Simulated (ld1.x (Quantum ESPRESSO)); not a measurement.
# Li: generating and testing an ultrasoft potential

Task: generate the file, and judge it by its errors in other configurations, its logarithmic derivatives, its ghosts and its cutoff.

Program: ld1.x (Quantum ESPRESSO) 7.5. Reference atom: PBE, scalar-relativistic, spherical and spin-unpolarised. All values are calculated.

## (1) The design

The settings as typed:

- element: lithium (Li, Z = 3)
- type: ultrasoft
- frozen core: none
- valence charge: 3
- reference configuration: 1s2 2s0.75 2p0.25
- partial waves: 1s (bound): rcut 0.90, rcutus 1.10 bohr; 2s (bound): rcut 0.90, rcutus 1.10 bohr; 2p (bound): rcut 4.00, rcutus 4.80 bohr; 2p channel at 0.35 Ry: rcut 4.00, rcutus 4.80 bohr; 3d channel at 0.5 Ry: rcut 3.25, rcutus 3.65 bohr; 3d channel at 2.9 Ry: rcut 3.25, rcutus 3.65 bohr
- local potential: all-electron potential smoothed inside 1.10 bohr (lloc = -1)
- core correction: not asked for
- augmentation charge: PSQ, radius 1.00 bohr

An earlier all-electron run gives the scale for the radii.

All-electron outer shells of the reference configuration (PBE, scalar-relativistic, ld1.x):

```csv
shell,level (eV),outermost node (bohr),outermost maximum (bohr)
1s,-52.25,–,0.36
2s,-3.01,0.83,3.12
2p,-1.22,–,3.81
```

## (2) Generating the potential

The input, Li.in:

```
 &input
   title='Li', zed=3., rel=1, dft='PBE', iswitch=3,
   config='[He] 2s0.75 2p0.25 3d-2',
   nld=3, rlderiv=5.20, eminld=-6.0, emaxld=5.0, deld=0.02
 /
 &inputp
   pseudotype=3, tm=.true., lloc=-1, rcloc=1.10,
   nlcc=.false.,
   which_augfun='PSQ', rmatch_augfun=1.00,
   file_pseudopw='Li.UPF', file_wfcaegen='ae.wfc', file_wfcncgen='nc.wfc', file_beta='beta', file_chi='chi', file_wfcusgen='us.wfc'
 /
6
1S  1  0   2.00   0.00  0.90  1.10  0.0
2S  2  0   0.75   0.00  0.90  1.10  0.0
2P  2  1   0.25   0.00  4.00  4.80  0.0
2P  2  1   0.00   0.35  4.00  4.80  0.0
3D  3  2  -2.00   0.50  3.25  3.65  0.0
3D  3  2  -2.00   2.90  3.25  3.65  0.0
 &test
   configts(1)='1s2 2s0.75 2p0.25'
 /
```

Run with:

```console
$ ld1.x < Li.in > Li.out
```

The output, Li.out (without the banner and most projector matrices):

```text
     Program LD1 v.7.5
     --------------------------- All-electron run ----------------------------

     Li
     scalar relativistic calculation

     atomic number is  3.00
     dft =PBE   lsd =0 sic =0 latt =0  beta=0.20 tr2=1.0E-14
     Exchange-correlation= PBE
                           (   1   4   3   4   0   0   0)
     mesh =1017 r(mesh) =  99.62247 a.u. xmin = -7.00 dx = 0.01250
     1 Ry =  13.60569312 eV, c = 137.03599908

     n l     nl                  e(Ry)          e(Ha)          e(eV)
     1 0     1S 1( 2.00)        -3.8401        -1.9200       -52.2472
     2 0     2S 1( 0.75)        -0.2214        -0.1107        -3.0118
     2 1     2P 1( 0.25)        -0.0900        -0.0450        -1.2247

     final scf error:  2.2E-15 reached in  30 iterations

     Etot =     -14.871741 Ry,      -7.435871 Ha,    -202.340346 eV

     Ekin =      14.776641 Ry,       7.388320 Ha,     201.046443 eV
     Encl =     -34.083362 Ry,     -17.041681 Ha,    -463.727760 eV
     Eh   =       7.991669 Ry,       3.995835 Ha,     108.732200 eV
     Exc  =      -3.556690 Ry,      -1.778345 Ha,     -48.391228 eV

     normalization and overlap integrals

     s(1S/1S) =  1.000000  <r> =   0.5816  <r2> =    0.4651  r(max) =   0.3593
     s(2S/2S) =  1.000000  <r> =   3.8963  <r2> =   18.1033  r(max) =   3.1233
     s(2P/2P) =  1.000000  <r> =   5.0129  <r2> =   31.1386  r(max) =   3.8148

     ------------------------ End of All-electron run ------------------------

     --------------------- Generating US pseudopotential ---------------------

      Generating local potential from pseudized AE potential:
      Matching radius rcloc =   1.1000

      Local pseudo, rcloc= 1.107 Estimated cut-off energy=    18.95 Ry
      Wfc-us  1S rcutus= 1.107  Estimated cut-off energy=    41.44 Ry
      Wfc-us  2S rcutus= 1.107  Estimated cut-off energy=    88.81 Ry
      Wfc-us  2P rcutus= 4.837  Estimated cut-off energy=     3.29 Ry
      Wfc-us  2P rcutus= 4.837  Estimated cut-off energy=     6.50 Ry
      Wfc-us  3D rcutus= 3.674  Estimated cut-off energy=     8.10 Ry
      Wfc-us  3D rcutus= 3.674  Estimated cut-off energy=     7.59 Ry

     Q pseudized with Bessel functions
     Expected ecutrho=     369.2102 due to l1=  0   l2=  2

     ------------------- End of pseudopotential generation -------------------

     [... the all-electron block is printed once more ...]


     Computing logarithmic derivative in   5.18182
     Computing logarithmic derivative in   5.18182
     Computing the partial wave expansion
     R is outside the sphere for l=    0 j= 0.00
     R is outside the sphere for l=    0 j= 0.00
     R is outside the sphere for l=    1 j= 0.00
     R is outside the sphere for l=    1 j= 0.00
     R is outside the sphere for l=    2 j= 0.00
     R is outside the sphere for l=    2 j= 0.00

     ---------------------- Testing the pseudopotential ----------------------

     Li
     scalar relativistic calculation

     atomic number is  3.00   valence charge is  3.00
     dft =PBE   lsd =0 sic =0 latt =0  beta=0.20 tr2=1.0E-14
     mesh =1017 r(mesh) =  99.62247 xmin = -7.00 dx = 0.01250

     n l     nl             e AE (Ry)        e PS (Ry)    De AE-PS (Ry)
     1 0     1S   1( 2.00)       -3.84010       -3.84009       -0.00001
     2 0     2S   1( 0.75)       -0.22136       -0.22136       -0.00000
     2 1     2P   1( 0.25)       -0.09002       -0.09002       -0.00000

     eps = 3.7E-16  iter =  4

     Etot =     -14.871741 Ry,      -7.435871 Ha,    -202.340346 eV
     Etotps =   -14.496586 Ry,      -7.248293 Ha,    -197.236106 eV

     Ekin =       5.415323 Ry,       2.707662 Ha,      73.679230 eV
     Encl =     -20.420932 Ry,     -10.210466 Ha,    -277.840938 eV
     Ehrt =       7.565347 Ry,       3.782673 Ha,     102.931787 eV
     Ecxc =      -3.316079 Ry,      -1.658040 Ha,     -45.117557 eV
     Epseu=      -3.740245 Ry,      -1.870123 Ha,     -50.888627 eV

     ---------------------- End of pseudopotential test ----------------------
```

Wall time 1.2 s (1 thread of Neoverse-V1, shared host). This counts the later configuration tests of the new file too.

Partial waves on a coarse radial grid (AE all-electron, PS pseudo):

```csv
r (bohr),2s AE,2s PS,2p AE,2p PS
0.240,-0.1859,-0.2301,0.0199,0.0056
0.480,-0.1542,-0.2344,0.0600,0.0219
0.720,-0.0537,-0.0815,0.1062,0.0481
0.960,0.0607,0.0599,0.1526,0.0825
1.200,0.1681,0.1681,0.1969,0.1232
1.440,0.2608,0.2608,0.2376,0.1678
1.680,0.3363,0.3363,0.2741,0.2140
1.920,0.3963,0.3963,0.3069,0.2593
2.160,0.4438,0.4438,0.3374,0.3018
2.400,0.4788,0.4788,0.3641,0.3396
2.640,0.5020,0.5020,0.3864,0.3716
2.880,0.5151,0.5151,0.4043,0.3970
3.120,0.5192,0.5192,0.4178,0.4157
3.360,0.5158,0.5158,0.4271,0.4279
3.600,0.5062,0.5062,0.4323,0.4344
3.840,0.4917,0.4917,0.4339,0.4359
4.080,0.4733,0.4733,0.4323,0.4336
4.320,0.4522,0.4522,0.4278,0.4284
4.560,0.4291,0.4291,0.4209,0.4211
4.800,0.4049,0.4049,0.4121,0.4121
5.040,0.3801,0.3801,0.4017,0.4017
5.280,0.3554,0.3554,0.3900,0.3900
5.520,0.3310,0.3310,0.3775,0.3775
5.760,0.3073,0.3073,0.3643,0.3643
6.000,0.2845,0.2845,0.3506,0.3506
6.240,0.2627,0.2627,0.3367,0.3367
```

## (3) Transferability test

The input, Li.test.in:

```
 &input
   title='Li', zed=3., rel=1, dft='PBE', iswitch=2,
   config='[He] 2s0.75 2p0.25 3d-2'
 /
 &test
   file_pseudo='Li.UPF', nconf=6,
   configts(1)='1s2 2s0.75 2p0.25',
   configts(2)='1s2 2s1 2p0',
   configts(3)='1s2 2s0 2p0',
   configts(4)='1s2 2s0.5 2p0',
   configts(5)='1s2 2s0 2p1',
   configts(6)='1s1 2s1 2p0'
 /
```

Run with:

```console
$ ld1.x < Li.test.in > Li.test.out
```

Li.test.out, the pseudopotential blocks, each with the warnings that came before it:

```text
     ---------------------- Testing the pseudopotential ----------------------

     Li
     scalar relativistic calculation

     atomic number is  3.00   valence charge is  3.00
     dft =PBE   lsd =0 sic =0 latt =0  beta=0.20 tr2=1.0E-14
     mesh =1017 r(mesh) =  99.62247 xmin = -7.00 dx = 0.01250

     n l     nl             e AE (Ry)        e PS (Ry)    De AE-PS (Ry)
     1 0     1S   1( 2.00)       -3.84010       -3.84009       -0.00001
     2 0     2S   1( 0.75)       -0.22136       -0.22136       -0.00000
     2 1     2P   1( 0.25)       -0.09002       -0.09002       -0.00000

     eps = 3.7E-16  iter =  4

     Etot =     -14.871741 Ry,      -7.435871 Ha,    -202.340346 eV
     Etotps =   -14.496586 Ry,      -7.248293 Ha,    -197.236106 eV

     Ekin =       5.415323 Ry,       2.707662 Ha,      73.679230 eV
     Encl =     -20.420932 Ry,     -10.210466 Ha,    -277.840938 eV
     Ehrt =       7.565347 Ry,       3.782673 Ha,     102.931787 eV
     Ecxc =      -3.316079 Ry,      -1.658040 Ha,     -45.117557 eV
     Epseu=      -3.740245 Ry,      -1.870123 Ha,     -50.888627 eV

     ---------------------- End of pseudopotential test ----------------------

     ---------------------- Testing the pseudopotential ----------------------

     Li
     [...]
     n l     nl             e AE (Ry)        e PS (Ry)    De AE-PS (Ry)
     1 0     1S   1( 2.00)       -3.81124       -3.81184        0.00060
     2 0     2S   1( 1.00)       -0.21125       -0.21126        0.00001
     2 1     2P   1( 0.00)       -0.08011       -0.08006       -0.00005

     eps = 1.7E-16  iter =  6

     Etot =     -14.904546 Ry,      -7.452273 Ha,    -202.786677 eV
     Etotps =   -14.529393 Ry,      -7.264696 Ha,    -197.682458 eV
     dEtot_ae =      -0.032805 Ry
     dEtot_ps =      -0.032806 Ry,   Delta E=       0.000002 Ry

     [...]
     ---------------------- End of pseudopotential test ----------------------

     ---------------------- Testing the pseudopotential ----------------------

     Li
     [...]
     n l     nl             e AE (Ry)        e PS (Ry)    De AE-PS (Ry)
     1 0     1S   1( 2.00)       -4.44039       -4.43903       -0.00136
     2 0     2S   1( 0.00)       -0.49921       -0.49919       -0.00003
     2 1     2P   1( 0.00)       -0.34903       -0.33074       -0.01829  !

     eps = 2.3E-15  iter =  5

     Etot =     -14.515244 Ry,      -7.257622 Ha,    -197.489960 eV
     Etotps =   -14.140101 Ry,      -7.070051 Ha,    -192.385879 eV
     dEtot_ae =       0.356497 Ry
     dEtot_ps =       0.356485 Ry,   Delta E=       0.000012 Ry

     [...]
     ---------------------- End of pseudopotential test ----------------------

     ---------------------- Testing the pseudopotential ----------------------

     Li
     [...]
     n l     nl             e AE (Ry)        e PS (Ry)    De AE-PS (Ry)
     1 0     1S   1( 2.00)       -4.09819       -4.09803       -0.00016
     2 0     2S   1( 0.50)       -0.39271       -0.39270       -0.00001
     2 1     2P   1( 0.00)       -0.24582       -0.24297       -0.00285

     eps = 3.7E-16  iter =  6

     Etot =     -14.753971 Ry,      -7.376986 Ha,    -200.738002 eV
     Etotps =   -14.378817 Ry,      -7.189408 Ha,    -195.633767 eV
     dEtot_ae =       0.117770 Ry
     dEtot_ps =       0.117770 Ry,   Delta E=       0.000000 Ry

     [...]
     ---------------------- End of pseudopotential test ----------------------

     ---------------------- Testing the pseudopotential ----------------------

     Li
     [...]
     n l     nl             e AE (Ry)        e PS (Ry)    De AE-PS (Ry)
     1 0     1S   1( 2.00)       -3.92186       -3.93053        0.00867  !
     2 0     2S   1( 0.00)       -0.24600       -0.24880        0.00280
     2 1     2P   1( 1.00)       -0.11492       -0.11658        0.00166

     eps = 7.0E-15  iter = 12

     Etot =     -14.773194 Ry,      -7.386597 Ha,    -200.999544 eV
     Etotps =   -14.397729 Ry,      -7.198865 Ha,    -195.891089 eV
     dEtot_ae =       0.098547 Ry
     dEtot_ps =       0.098857 Ry,   Delta E=      -0.000310 Ry

     [...]
     ---------------------- End of pseudopotential test ----------------------

     Warning: n=2, l=1 expected 0 nodes, found 1
     ---------------------- Testing the pseudopotential ----------------------

     Li
     [...]
     n l     nl             e AE (Ry)        e PS (Ry)    De AE-PS (Ry)
     1 0     1S   1( 1.00)       -6.31951       -6.16428       -0.15523  !
     2 0     2S   1( 1.00)       -0.91143       -0.90611       -0.00532  !
     2 1     2P   1( 0.00)       -0.74328       -0.67483       -0.06845  !

     eps = 3.0E-15  iter = 11

     Etot =      -9.876674 Ry,      -4.938337 Ha,    -134.378989 eV
     Etotps =    -9.567210 Ry,      -4.783605 Ha,    -130.168525 eV
     dEtot_ae =       4.995068 Ry
     dEtot_ps =       4.929376 Ry,   Delta E=       0.065691 Ry

     [...]
     ---------------------- End of pseudopotential test ----------------------
```

Energies count from the reference configuration 1s2 2s0.75 2p0.25; the error is all-electron less pseudo. A star marks tests that logged a warning.

```csv
valence configuration,charge,ΔE all-electron (eV),error AE − PS (meV)
1s2 2s1 2p0,0,-0.446,0.0
1s2 2s0 2p0,+1,4.850,+0.2
1s2 2s0.5 2p0,+0.5,1.602,0.0
1s2 2s0 2p1,0,1.341,-4.2
1s1 2s1 2p0 *,+1,67.961,+894
```

## (4) Scattering by logarithmic derivatives

Taken from the files of the generation run. The phase is arctan(r·u′/u) with u = r·R, unwrapped, with energies in Ry. A pole is an energy at which the radial function vanishes at the test radius. The pseudo phase is shifted by a multiple of π to meet the all-electron one at the reference energy. Levels narrower than the energy grid can be missing from the poles. Left out: p, where the overlap operator is not positive , so their phases aren't trusted. The last column is the largest difference on the grid between −1 and +1 Ry.

```tsv
channel	radius (bohr)	reference (Ry)	poles AE	poles PS	window around the reference with phases within 0.05 rad (Ry)	largest difference near zero (rad)
s	5.18	-0.22	-0.06, 1.37, 3.66	-0.06, 1.37, 3.66	the whole range	0.000
d	5.18	0.50	0.77, 2.47, 4.90	0.77, 2.46, 2.93	below 2.9	0.001
```

Phases (rad) along the scan:

```csv
E (Ry),d AE,d PS,s AE,s PS
-6.00,1.492,1.492,1.491,1.491
-5.48,1.489,1.489,1.487,1.487
-4.96,1.484,1.484,1.482,1.482
-4.44,1.480,1.480,1.477,1.477
-3.92,1.474,1.474,1.471,1.471
-3.40,1.467,1.467,1.463,1.463
-2.88,1.458,1.458,1.452,1.452
-2.36,1.446,1.446,1.439,1.439
-1.84,1.430,1.430,1.419,1.419
-1.32,1.406,1.406,1.385,1.385
-0.80,1.362,1.362,1.307,1.307
-0.28,1.249,1.249,-0.089,-0.089
0.24,-0.105,-0.103,-1.859,-1.859
0.76,-1.564,-1.564,-4.309,-4.309
1.28,-1.893,-1.891,-4.688,-4.688
1.80,-4.446,-4.449,-4.824,-4.824
2.32,-4.683,-4.684,-5.478,-5.478
2.84,-4.782,-4.783,-7.684,-7.684
3.36,-5.038,-8.133,-7.816,-7.816
3.88,-7.605,-10.595,-7.878,-7.878
4.40,-7.795,-10.894,-7.950,-7.950
4.92,-7.856,-10.960,-8.239,-8.240
```

## (5) Plane-wave convergence, by spherical Bessel functions

A separate test, outside the generator: the pseudo-atom's Hamiltonian at the reference potential is diagonalised in spherical Bessel functions j_l(qr) that vanish at 20 bohr, with q² up to the cutoff.

No cutoffs are read. The overlap operator is not positive in p (lowest eigenvalue -6.021), so the test is not defined there. The ghost test is not conclusive.

## (6) What came out

```
                                                quantity                                                   value
                                                 cutoffs                                          not determined
                                            bound ghosts                                          not determined
                            largest test error (AE − PS)  +894 meV, for 1s1 2s1 2p0 (this test logged a warning)
largest phase difference near zero energy, channels read                                               0.001 rad
         lowest eigenvalue of the overlap (Bessel basis)                                              -6.021 (p)
               density cutoff estimated by the generator                                                  369 Ry
```

**Reading.** The overlap operator is not positive definite in p, so a plane-wave run would break down once the basis is large enough. By total energies transferability is poor: the largest error is 894 meV on 68.0 eV, for 1s1 2s1 2p0. That test lies far up in energy; among those under 40 eV, nearer to bonding, the largest error is 4.2 meV. No cutoffs are read. Ghosts could not be judged. Near zero energy the phases of the channels with partial waves that could be evaluated agree within 0.001 rad. All of this concerns the isolated atom, not yet a solid.
